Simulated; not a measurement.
**RuS (rocksalt): from the first guess to the electronic structure**

Aim: bring RuS (rocksalt) to zero pressure, then compute its bands, density of states and charges. The cell was built by placing the elements on the sites of a structure type; the runs don't test whether it is the stable form.

Computed with an electronic-structure code (DFT r²SCAN, scalar-relativistic, plane waves, PAW (the target; the first runs use scalar-relativistic PBE), unless a step's input says otherwise).

1 further run of the same task is left out (it didn't finish). Runs told in other sessions of the task aren't counted.

**1. Starting point**

The structure is cubic, space group Fm-3m (No. 225). Conventional cell: a = 5.060 Å, b = 5.060 Å, c = 5.060 Å, α = 90.00°, β = 90.00°, γ = 90.00°. Ru (site symmetry m-3m) has 6 S at 2.53 Å in its first shell of neighbours. Around S (site symmetry m-3m) lie 6 Ru at 2.53 Å.

Coordinates:

```cif
data_structure
_symmetry_space_group_name_H-M 'P 1'
_symmetry_Int_Tables_number 1
_cell_length_a 3.5780
_cell_length_b 3.5780
_cell_length_c 3.5780
_cell_angle_alpha 60.000
_cell_angle_beta 60.000
_cell_angle_gamma 60.000
_cell_volume 32.39
loop_
_atom_site_label
_atom_site_type_symbol
_atom_site_fract_x
_atom_site_fract_y
_atom_site_fract_z
_atom_site_occupancy
Ru1 Ru 0.50000 0.50000 0.50000 1
S1 S 0.00000 0.00000 0.00000 1
```

**2. At the starting volume (PBE, 6×6×6 mesh)**

The input, input.yaml:

```yaml
crystal:
  lattice:
    - [0.0, 2.53, 2.53]
    - [2.53, 0.0, 2.53]
    - [2.53, 2.53, 0.0]
  atoms:
    - { symbol: Ru, position: [0.5, 0.5, 0.5] }
    - { symbol: S, position: [0.0, 0.0, 0.0] }
basis:
  ecutwfc: 420
  ecutrho_ratio: 4
kpoints:
  mp_grid: { grid: [6, 6, 6] }
hamiltonian:
  xc: pbe
scf:
  occupations: { method: gaussian, width: 0.05 }
output:
  forces: true
  stress: true
  eigenvalues: true
```

Command:

```bash
$ dft run input.yaml --threads 2 --pin off --max-ram 2662MiB --backend cpu --events-out ev --progress --plain --runs-dir out
```

Output (excerpt; [...] marks lines left out):

```text
Warning: RAYON_NUM_THREADS=2 ignored (pool sized by the plan → 2); use --threads N
[...]
Pseudopotentials: kind: paw
Pseudopotential: Ru, paw, valence charge 16, recommended cutoff 420 eV (normal), Ru.paw
Pseudopotential: S, paw, valence charge 6, recommended cutoff 420 eV (normal), S.paw
Functional definition: PBE
[...]
Crystal: 2 atoms, lattice volume = 32.389 Å³
Basis set: ecut = 420 eV, 609 PW (Γ), exchange–correlation on 48×48×48 points (8 copies of the dense FFT grid, shifted against one another)
Bands: 15, of which v1, the nominal top of the filled ones, is band 11 counted from 1 (10 counted from 0)
Symmetry: 48 space group operations
Space group: Fm-3m (ITA 225), of the structure as read, at distance tolerance 3.2e-5 Å
k-points: 16 of 216
[...]
SCF iter   1: F=—  HF=-6779.915300 eV  |F-HF|=—  |Δ(HF+E_count)|=         —  Δρ=2.93e-3  dr2=2.37e-3  ethr=1.77e-3  ⟨swp⟩=5.1  Hψ=1320  notcnv=0
[...]
SCF iter   6: F=-6779.915369 eV  HF=-6779.915369 eV  |F-HF|=6.14e-10  |Δ(HF+E_count)|=  9.64e-11  Δρ=2.33e-6  dr2=1.18e-9  ethr=8.64e-11  ⟨swp⟩=2.1  Hψ=739  notcnv=0
[...]
SCF converged after 6 iterations
Free energy (F): -6779.915369 eV
[...]
E sigma→0 (E₀):  -6779.912127 eV
Entropy (-TS):   -0.006483 eV (-3.242 meV/atom)
Fermi energy:    14.145850 eV
[...]
--- Forces (eV/Å), atoms counted from 1 ---
  atom   1  Ru     0.00000000    -0.00000000    -0.00000000
  atom   2  S     -0.00000000    -0.00000000     0.00000000
[...]
--- Stress (GPa, compression-positive) ---
      -12.476758      -0.000000       0.000000
       -0.000000     -12.476758       0.000000
       -0.000000       0.000000     -12.476758
  P = ⅓ Tr σ = -12.4768 GPa (-124.768 kbar)
--- Band table (eV; the first three rows and the last of 16) ---
  k-point 0: bands = ["-58.0474", "-28.0666", "-28.0666", "-28.0666", "-0.9503", "12.1004", "12.1004", "12.1004", "12.1319", "12.1319", "12.1319", "12.1898", "12.1898", "17.6633", "24.7227"]
[...]
```

Run time: 0.38 s. Hardware: 2 threads of Arm Neoverse V2, shared host; peak memory 0.26 GiB.

In short: volume 16.194 Å³/atom, pressure -12.48 GPa, metallic.

**3. Next volume: 14.847 Å³/atom (PBE, 6×6×6 mesh)**

Changes to input.yaml since step 2:

```diff
@@ -2,5 +2,5 @@
   lattice:
-    - [0.0, 2.53, 2.53]
-    - [2.53, 0.0, 2.53]
-    - [2.53, 2.53, 0.0]
+    - [0.0, 2.4578128, 2.4578128]
+    - [2.4578128, 0.0, 2.4578128]
+    - [2.4578128, 2.4578128, 0.0]
   atoms:
```

Command:

```bash
$ dft run input.yaml --threads 2 --pin off --max-ram 2662MiB --backend cpu --events-out ev --progress --plain --runs-dir out
```

Output (excerpt; [...] marks lines left out):

```text
Warning: RAYON_NUM_THREADS=2 ignored (pool sized by the plan → 2); use --threads N
[...]
[... 4 set-up lines as earlier in the session ...]
[...]
Crystal: 2 atoms, lattice volume = 29.695 Å³
Basis set: ecut = 420 eV, 561 PW (Γ), exchange–correlation on 48×48×48 points (8 copies of the dense FFT grid, shifted against one another)
Bands: 15, of which v1, the nominal top of the filled ones, is band 11 counted from 1 (10 counted from 0)
[... 1 set-up line as earlier in the session ...]
Space group: Fm-3m (ITA 225), of the structure as read, at distance tolerance 3.1e-5 Å
k-points: 16 of 216
[...]
SCF iter   1: F=—  HF=-6780.037755 eV  |F-HF|=—  |Δ(HF+E_count)|=         —  Δρ=1.75e-3  dr2=8.90e-4  ethr=1.77e-3  ⟨swp⟩=5.1  Hψ=1325  notcnv=0
[...]
SCF iter   6: F=-6780.037667 eV  HF=-6780.037667 eV  |F-HF|=2.64e-11  |Δ(HF+E_count)|=   9.69e-9  Δρ=3.10e-7  dr2=1.30e-11  ethr=3.97e-11  ⟨swp⟩=2.3  Hψ=794  notcnv=0
[...]
SCF converged after 6 iterations
Free energy (F): -6780.037667 eV
[...]
E sigma→0 (E₀):  -6780.034818 eV
Entropy (-TS):   -0.005697 eV (-2.849 meV/atom)
Fermi energy:    15.936465 eV
[...]
--- Forces (eV/Å), atoms counted from 1 ---
  atom   1  Ru     0.00000000    -0.00000000    -0.00000000
  atom   2  S     -0.00000000    -0.00000000    -0.00000000
[...]
--- Stress (GPa, compression-positive) ---
       -1.019845      -0.000000       0.000000
       -0.000000      -1.019845       0.000000
        0.000000      -0.000000      -1.019845
  P = ⅓ Tr σ = -1.0198 GPa (-10.198 kbar)
--- Band table (eV; the first three rows and the last of 16) ---
  k-point 0: bands = ["-56.3716", "-26.4028", "-26.4028", "-26.4028", "0.1929", "13.4986", "13.4986", "13.4986", "13.6284", "13.6284", "13.8083", "13.8083", "13.8083", "20.1611", "26.3887"]
[...]
```

Run time: 0.38 s. Hardware: 2 threads of Arm Neoverse V2, shared host; peak memory 0.27 GiB.

In short: volume 14.847 Å³/atom, pressure -1.02 GPa, no gap.

**4. Volume 14.754 Å³/atom (PBE, 6×6×6 mesh)**

Changes to input.yaml since step 3:

```diff
@@ -2,5 +2,5 @@
   lattice:
-    - [0.0, 2.4578128, 2.4578128]
-    - [2.4578128, 0.0, 2.4578128]
-    - [2.4578128, 2.4578128, 0.0]
+    - [0.0, 2.4526499288, 2.4526499288]
+    - [2.4526499288, 0.0, 2.4526499288]
+    - [2.4526499288, 2.4526499288, 0.0]
   atoms:
```

Command:

```bash
$ dft run input.yaml --threads 2 --pin off --max-ram 2662MiB --backend cpu --events-out ev --progress --plain --runs-dir out
```

Output (excerpt; [...] marks lines left out):

```text
Warning: RAYON_NUM_THREADS=2 ignored (pool sized by the plan → 2); use --threads N
[...]
[... 4 set-up lines as earlier in the session ...]
[...]
Crystal: 2 atoms, lattice volume = 29.508 Å³
Basis set: ecut = 420 eV, 561 PW (Γ), exchange–correlation on 48×48×48 points (8 copies of the dense FFT grid, shifted against one another)
Bands: 15, of which v1, the nominal top of the filled ones, is band 11 counted from 1 (10 counted from 0)
[... 2 set-up lines as earlier in the session ...]
k-points: 16 of 216
[...]
SCF iter   1: F=—  HF=-6780.038454 eV  |F-HF|=—  |Δ(HF+E_count)|=         —  Δρ=1.77e-3  dr2=8.34e-4  ethr=1.77e-3  ⟨swp⟩=5.1  Hψ=1325  notcnv=0
[...]
SCF iter   6: F=-6780.038233 eV  HF=-6780.038233 eV  |F-HF|=1.73e-11  |Δ(HF+E_count)|=   1.08e-8  Δρ=3.26e-7  dr2=1.45e-11  ethr=4.27e-11  ⟨swp⟩=2.4  Hψ=788  notcnv=0
[...]
SCF converged after 6 iterations
Free energy (F): -6780.038233 eV
[...]
E sigma→0 (E₀):  -6780.035400 eV
Entropy (-TS):   -0.005667 eV (-2.833 meV/atom)
Fermi energy:    16.072212 eV
[...]
--- Forces (eV/Å), atoms counted from 1 ---
  atom   1  Ru     0.00000000    -0.00000000     0.00000000
  atom   2  S     -0.00000000     0.00000000     0.00000000
[...]
--- Stress (GPa, compression-positive) ---
        0.032194       0.000000      -0.000000
       -0.000000       0.032194      -0.000000
       -0.000000       0.000000       0.032194
  P = ⅓ Tr σ = 0.0322 GPa (0.322 kbar)
--- Band table (eV; the first three rows and the last of 16) ---
  k-point 0: bands = ["-56.2450", "-26.2772", "-26.2772", "-26.2772", "0.2797", "13.6034", "13.6034", "13.6034", "13.7366", "13.7366", "13.9360", "13.9360", "13.9360", "20.3519", "26.5136"]
[...]
```

Run time: 0.38 s. Hardware: 2 threads of Arm Neoverse V2, shared host; peak memory 0.27 GiB.

In short: volume 14.754 Å³/atom, pressure 0.03 GPa, a metal on this mesh.

**5. First run at r²SCAN**

Changes to input.yaml since step 4:

```diff
@@ -9,8 +9,8 @@
 basis:
-  ecutwfc: 420
+  ecutwfc: 500
   ecutrho_ratio: 4
 kpoints:
-  mp_grid: { grid: [6, 6, 6] }
+  mp_grid: { grid: [12, 12, 12] }
 hamiltonian:
-  xc: pbe
+  xc: r2scan
 scf:
```

Command:

```bash
$ dft run input.yaml --threads 2 --pin off --max-ram 2662MiB --backend cpu --events-out ev --progress --plain --runs-dir out
```

Output (excerpt; [...] marks lines left out):

```text
Warning: RAYON_NUM_THREADS=2 ignored (pool sized by the plan → 2); use --threads N
[...]
[... 1 set-up line as earlier in the session ...]
Pseudopotential: Ru, paw, valence charge 16, recommended cutoff 500 eV (meta_gga), Ru.paw
Pseudopotential: S, paw, valence charge 6, recommended cutoff 500 eV (meta_gga), S.paw
Functional definition: r2SCAN
[...]
Crystal: 2 atoms, lattice volume = 29.508 Å³
Basis set: ecut = 500 eV, 725 PW (Γ), exchange–correlation on 108×108×108 points (64 copies of the dense FFT grid, shifted against one another)
Bands: 15, of which v1, the nominal top of the filled ones, is band 11 counted from 1 (10 counted from 0)
[... 2 set-up lines as earlier in the session ...]
k-points: 72 of 1728
[...]
SCF iter   1: F=—  HF=-6796.007472 eV  |F-HF|=—  |Δ(HF+E_count)|=         —  Δρ=1.53e-2  dr2=2.07e-2  dr2_τ=6.45e-2  ethr=1.77e-3  ⟨swp⟩=5.5  Hψ=6162  notcnv=0
[...]
SCF iter   6: F=-6796.065295 eV  HF=-6796.065295 eV  |F-HF|=5.30e-8  |Δ(HF+E_count)|=   1.81e-6  Δρ=2.82e-5  dr2=7.05e-8  dr2_τ=1.26e-8  ethr=4.55e-10  ⟨swp⟩=3.6  Hψ=5113  notcnv=0
[...]
SCF converged after 6 iterations
Free energy (F): -6796.065295 eV
[...]
E sigma→0 (E₀):  -6796.061933 eV
Entropy (-TS):   -0.006724 eV (-3.362 meV/atom)
Fermi energy:    15.858315 eV
[...]
--- Forces (eV/Å), atoms counted from 1 ---
  atom   1  Ru     0.00000000    -0.00000000    -0.00000000
  atom   2  S     -0.00000000     0.00000000     0.00000000
[...]
--- Stress (GPa, compression-positive) ---
       -0.734116       0.000000      -0.000000
       -0.000000      -0.734116      -0.000000
       -0.000000       0.000000      -0.734116
  P = ⅓ Tr σ = -0.7341 GPa (-7.341 kbar)
--- Band table (eV; the first three rows and the last of 72) ---
  k-point 0: bands = ["-58.4070", "-27.6748", "-27.6748", "-27.6748", "-0.4993", "13.3998", "13.3998", "13.3998", "13.6790", "13.6790", "13.6790", "13.7695", "13.7695", "21.0080", "27.2041"]
[...]
```

Wall time 2.3 s (2 threads of Arm Neoverse V2, shared host); peak memory 0.39 GiB.

Result: volume 14.754 Å³/atom, pressure -0.73 GPa, no gap.

**6. Volume 14.682 Å³/atom**

Changes to input.yaml since step 5:

```diff
@@ -2,5 +2,5 @@
   lattice:
-    - [0.0, 2.4526499288, 2.4526499288]
-    - [2.4526499288, 0.0, 2.4526499288]
-    - [2.4526499288, 2.4526499288, 0.0]
+    - [0.0, 2.448642206, 2.448642206]
+    - [2.448642206, 0.0, 2.448642206]
+    - [2.448642206, 2.448642206, 0.0]
   atoms:
```

Command:

```bash
$ dft run input.yaml --threads 2 --pin off --max-ram 2662MiB --backend cpu --events-out ev --progress --plain --runs-dir out
```

Output (excerpt; [...] marks lines left out):

```text
Warning: RAYON_NUM_THREADS=2 ignored (pool sized by the plan → 2); use --threads N
[...]
[... 4 set-up lines as earlier in the session ...]
[...]
Crystal: 2 atoms, lattice volume = 29.363 Å³
Basis set: ecut = 500 eV, 725 PW (Γ), exchange–correlation on 108×108×108 points (64 copies of the dense FFT grid, shifted against one another)
Bands: 15, of which v1, the nominal top of the filled ones, is band 11 counted from 1 (10 counted from 0)
[... 2 set-up lines as earlier in the session ...]
k-points: 72 of 1728
[...]
SCF iter   1: F=—  HF=-6796.007239 eV  |F-HF|=—  |Δ(HF+E_count)|=         —  Δρ=1.50e-2  dr2=2.02e-2  dr2_τ=6.42e-2  ethr=1.77e-3  ⟨swp⟩=5.5  Hψ=6184  notcnv=0
[...]
SCF iter   6: F=-6796.065584 eV  HF=-6796.065584 eV  |F-HF|=5.55e-8  |Δ(HF+E_count)|=   1.78e-6  Δρ=2.86e-5  dr2=7.09e-8  dr2_τ=1.24e-8  ethr=4.55e-10  ⟨swp⟩=3.6  Hψ=5080  notcnv=0
[...]
SCF converged after 6 iterations
Free energy (F): -6796.065584 eV
[...]
E sigma→0 (E₀):  -6796.062196 eV
Entropy (-TS):   -0.006776 eV (-3.388 meV/atom)
Fermi energy:    15.964292 eV
[...]
--- Forces (eV/Å), atoms counted from 1 ---
  atom   1  Ru     0.00000000    -0.00000000     0.00000000
  atom   2  S     -0.00000000    -0.00000000     0.00000000
[...]
--- Stress (GPa, compression-positive) ---
        0.108724      -0.000000       0.000000
        0.000000       0.108724       0.000000
       -0.000000      -0.000000       0.108724
  P = ⅓ Tr σ = 0.1087 GPa (1.087 kbar)
--- Band table (eV; the first three rows and the last of 72) ---
  k-point 0: bands = ["-58.3076", "-27.5762", "-27.5762", "-27.5762", "-0.4327", "13.4820", "13.4820", "13.4820", "13.7785", "13.7785", "13.7785", "13.8521", "13.8521", "21.1607", "27.3045"]
[...]
```

It took 2.4 s on 2 threads of Arm Neoverse V2, shared host; peak memory 0.39 GiB.

Result: volume 14.682 Å³/atom, pressure 0.11 GPa, a metal on this mesh.

**7. The way to zero pressure**

```
step   level      mesh  relaxed  volume (Å³/atom)  pressure (GPa)
   2     PBE     6×6×6  nothing            16.194          -12.48
   3     PBE     6×6×6  nothing            14.847           -1.02
   4     PBE     6×6×6  nothing            14.754            0.03
   5  r²SCAN  12×12×12  nothing            14.754           -0.73
   6  r²SCAN  12×12×12  nothing            14.682            0.11
```

How the cell compares, before and after:

| cell as typed | before | after | change |
| --- | --- | --- | --- |
| a (Å) | 3.578 | 3.463 | -3.2 % |
| b (Å) | 3.578 | 3.463 | -3.2 % |
| c (Å) | 3.578 | 3.463 | -3.2 % |
| volume (Å³/atom) | 16.194 | 14.682 | -9.3 % |
| shortest distance (Å) | 2.530 | 2.449 | -3.2 % |
| space group | Fm-3m | Fm-3m | same |

(Part 1 of 2 ends here.)
